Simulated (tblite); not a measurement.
**singlet CaBr+ at 3 levels**

Wanted: a comparison of 3 runs (IPEA1-xTB, GFN1-xTB, GFN2-xTB) of singlet CaBr+. 

The calculation is run with tblite 0.8.0.

10 further runs of the same task are left out: 3 that didn't finish, 7 set aside as unsound or not needed.

**1. Starting point**

The species is CaBr+ (2 atoms), meant as a singlet with charge +1. SMILES of the parent species: `[Ca][Br]`. Geometry: relaxed at PBE0-D4/def2-TZVP. That shape belongs to the parent species and isn't relaxed for this state.

Bond lengths: Ca1–Br2 2.596 Å.

**2. Energy and gradient at IPEA1-xTB (run 1)**

Contents of xtb_job.py:

```python
# IPEA1-xTB energy and gradient with ASE
import json
import numpy as np
from ase import Atoms
from ase.units import Bohr
from tblite.ase import TBLite
from ase.units import Hartree
from ase.units import Debye

system = Atoms(["Ca", "Br"], positions=Bohr * np.array([
    [0.000000, 0.000000, 0.035092],
    [0.000000, 0.000000, 4.940009],
]))
start = system.get_positions()

system.calc = TBLite(
    method="IPEA1-xTB",
    charge=1,
    accuracy=0.1,
    spin_polarization=1.0,
    verbosity=0,
)
print(f"E: {system.get_potential_energy() / Hartree:.6f} Eh")
print(f"Dipole: {np.linalg.norm(system.get_dipole_moment()) / Debye:.4f} D")
print("Charges:", np.round(system.get_charges(), 4))
print("Forces (eV/angstrom):")
for a, F in zip(system, system.get_forces()):
    print(f"{a.symbol:<2} {F[0]:11.6f} {F[1]:11.6f} {F[2]:11.6f}")
json.dump(dict(energy=system.get_potential_energy(), forces=system.get_forces().tolist(), dipole=system.get_dipole_moment().tolist(), charges=system.get_charges().tolist(),
               symbols=system.get_chemical_symbols(), start=start.tolist(), final=system.positions.tolist()), open("results.json", "w"))
```

Command:

```console
$ python xtb_job.py
```

The program printed:

```text
E: -4.180067 Eh
Dipole: 5.1727 D
Charges: [0.9893 0.0107]
Forces (eV/angstrom):
Ca    0.000000    0.000000    1.201506
Br   -0.000000   -0.000000   -1.201506
```

It took 0.32 s on 1 thread of Arm Neoverse N1, shared host.

**3. Energy and forces at GFN1-xTB (run 2)**

Contents of geom.xyz:

```xyz
2

Ca     0.000000     0.000000     0.018570
Br     0.000000     0.000000     2.614140
```

Contents of run.py:

```python
import json
import numpy as np
from tblite.interface import Calculator
from tblite.interface import symbols_to_numbers

symbols = list(map(str, np.loadtxt("geom.xyz", skiprows=2, usecols=0, dtype=str, ndmin=1)))
numbers = np.array(symbols_to_numbers(symbols))
positions = np.loadtxt("geom.xyz", skiprows=2, usecols=(1, 2, 3), ndmin=2) / 0.52917721

xtb = Calculator("GFN1-xTB", numbers, positions, charge=1, uhf=0)
xtb.set("verbosity", 0)
xtb.set("accuracy", 0.1)
res = xtb.singlepoint()

print(f"Total energy: {res.get('energy'):.8f} Eh")
eps = np.atleast_2d(res.get("orbital-energies")) * 27.211386
occ = np.atleast_2d(res.get("orbital-occupations"))
filled = occ.sum(axis=0) if eps.shape[0] == 1 else occ[0]
homo = np.nonzero(filled > 0.5)[0].max()
print(f"HOMO {eps[0, homo]:.4f} eV")
if homo + 1 < eps.shape[1]:
    print(f"LUMO {eps[0, homo + 1]:.4f} eV, gap {eps[0, homo + 1] - eps[0, homo]:.4f} eV")
mu = res.get("dipole") * 2.541746
print(f"dipole: {np.linalg.norm(mu):.4f} D, components " + " ".join(f"{c:.4f}" for c in mu))
q = res.get("charges")
g = res.get("gradient")
print("atom     charge      dE/dx        dE/dy        dE/dz   (Eh/bohr)")
for i, s in enumerate(symbols):
    print(f"{s:<2}{i + 1:<3} {q[i]:9.4f} {g[i, 0]:12.7f} {g[i, 1]:12.7f} {g[i, 2]:12.7f}")
print(f"gradient norm {np.linalg.norm(g):.6f} Eh/bohr")
out = {k: np.asarray(res.get(k)).tolist() for k in ("energy", "gradient", "charges", "dipole", "orbital-energies", "orbital-occupations")}
out.update(symbols=symbols, positions=(positions * 0.529177210903).tolist())
json.dump(out, open("results.json", "w"))
```

Command:

```console
$ python run.py
```

The program printed:

```text
Total energy: -4.14532850 Eh
HOMO -16.3722 eV
LUMO -13.6474 eV, gap 2.7248 eV
dipole: 5.2305 D, components 0.0000 -0.0000 -5.2305
atom     charge      dE/dx        dE/dy        dE/dz   (Eh/bohr)
Ca1      1.0555   -0.0000000    0.0000000   -0.0150288
Br2     -0.0555    0.0000000   -0.0000000    0.0150288
gradient norm 0.021254 Eh/bohr
```

Wall time 0.27 s (1 thread of Arm Neoverse N1, shared host).

**4. Energy and forces at GFN2-xTB (run 3)**

Contents of molecule.xyz:

```xyz
2

Ca     0.000000     0.000000     0.018570
Br     0.000000     0.000000     2.614140
```

Contents of script.py:

```python
import json
import numpy as np
from tblite.interface import Calculator
from tblite.interface import symbols_to_numbers

symbols = list(map(str, np.loadtxt("molecule.xyz", skiprows=2, usecols=0, dtype=str, ndmin=1)))
numbers = np.array(symbols_to_numbers(symbols))
positions = np.loadtxt("molecule.xyz", skiprows=2, usecols=(1, 2, 3), ndmin=2) / 0.529177210903

tb = Calculator("GFN2-xTB", numbers, positions, charge=1, uhf=0)
tb.set("accuracy", 0.1)
res = tb.singlepoint()

print(f"E(total): {res.get('energy') * 2625.4996:.8f} kJ/mol")
eps = np.atleast_2d(res.get("orbital-energies")) * 27.211386
occ = np.atleast_2d(res.get("orbital-occupations"))
filled = occ.sum(axis=0) if eps.shape[0] == 1 else occ[0]
homo = np.nonzero(filled > 0.5)[0].max()
print("  MO   occupation   energy/eV")
for i in range(max(0, homo - 4), min(eps.shape[1], homo + 5)):
    print(f"{i + 1:4d} {filled[i]:10.4f} {eps[0, i]:12.4f}")
mu = res.get("dipole") * 2.541746
print(f"dipole: {np.linalg.norm(mu):.4f} D, components " + " ".join(f"{c:.4f}" for c in mu))
q = res.get("charges")
g = res.get("gradient")
print("atom     charge      dE/dx        dE/dy        dE/dz   (Eh/bohr)")
for i, s in enumerate(symbols):
    print(f"{s:<2}{i + 1:<3} {q[i]:9.4f} {g[i, 0]:12.7f} {g[i, 1]:12.7f} {g[i, 2]:12.7f}")
print(f"gradient norm {np.linalg.norm(g):.6f} Eh/bohr")
out = {k: np.asarray(res.get(k)).tolist() for k in ("energy", "gradient", "charges", "dipole", "orbital-energies", "orbital-occupations")}
out.update(symbols=symbols, positions=(positions * 0.529177210903).tolist())
json.dump(out, open("results.json", "w"))
```

Command:

```console
$ python script.py
```

The program printed:

```text
------------------------------------------------------------
  cycle        total energy    energy error   density error
------------------------------------------------------------
      1     -3.710700667060  -3.7143037E+00   7.5765136E-01
      2     -2.261705222789   1.4489954E+00   9.0027045E-01
      3     -3.809964077368  -1.5482589E+00   4.7328759E-01
      4     -3.636556781358   1.7340730E-01   7.4499464E-01
      5     -3.622314464698   1.4242317E-02   7.3448749E-01
      6     -3.574631152187   4.7683313E-02   9.4699851E-01
      7     -3.978733621777  -4.0410247E-01   3.9695285E-01
      8     -3.972886297077   5.8473247E-03   4.0871400E-01
      9     -4.070534156058  -9.7647859E-02   2.9465449E-01
     10     -4.139433097725  -6.8898942E-02   8.4154961E-02
     11     -4.143903814081  -4.4707164E-03   5.2232028E-02
     12     -4.147775918762  -3.8721047E-03   2.5905401E-02
     13     -4.147575884695   2.0003407E-04   1.7051206E-02
     14     -4.147760634222  -1.8474953E-04   9.6132162E-03
     15     -4.147774317693  -1.3683471E-05   8.5484786E-03
     16     -4.147847493749  -7.3176056E-05   3.3251036E-03
     17     -4.147852946180  -5.4524313E-06   1.0435941E-03
     18     -4.147852231696   7.1448476E-07   5.7728343E-04
     19     -4.147853058417  -8.2672111E-07   4.8922619E-05
     20     -4.147853060663  -2.2467228E-09   2.6208808E-05
     21     -4.147853061359  -6.9567907E-10   1.1328575E-06
------------------------------------------------------------

 total:                                   0.004 sec
E(total): -10890.18655346 kJ/mol
  MO   occupation   energy/eV
   1     2.0000     -28.5749
   2     2.0000     -18.9856
   3     2.0000     -17.9134
   4     2.0000     -17.9134
   5     0.0000     -16.2490
   6     0.0000     -11.3299
   7     0.0000     -11.3299
   8     0.0000      -6.1454
dipole: 1.2930 D, components -0.0000 0.0000 -1.2930
atom     charge      dE/dx        dE/dy        dE/dz   (Eh/bohr)
Ca1      0.7806   -0.0000000   -0.0000000   -0.0179107
Br2      0.2194    0.0000000    0.0000000    0.0179107
gradient norm 0.025330 Eh/bohr
```

Wall time 0.26 s (1 thread of Arm Neoverse N1, shared host).

**5. Overview of the runs**

| run | level | spin polarization | energy (Eh) | largest force (eV/Å) | wall time |
| --- | --- | --- | --- | --- | --- |
| 1 | IPEA1-xTB | 1 | -4.180067 | 1.202 | 0.32 s |
| 2 | GFN1-xTB | – | -4.145328 | 0.773 | 0.27 s |
| 3 | GFN2-xTB | – | -4.147853 | 0.921 | 0.26 s |

**6. What came out**

| quantity | value |
| --- | --- |
| run 3: total energy | -4.14785 Eh |
| run 3: HOMO energy | -17.91 eV |
| run 3: LUMO energy | -16.25 eV |
| run 3: HOMO–LUMO gap | 1.66 eV |
| run 3: largest force on an atom | 0.921 eV/Å |

**Reading.** Force-field and semi-empirical energies have zeros of their own, so their totals don't compare. All runs together took 0.85 s, the longest 0.32 s.
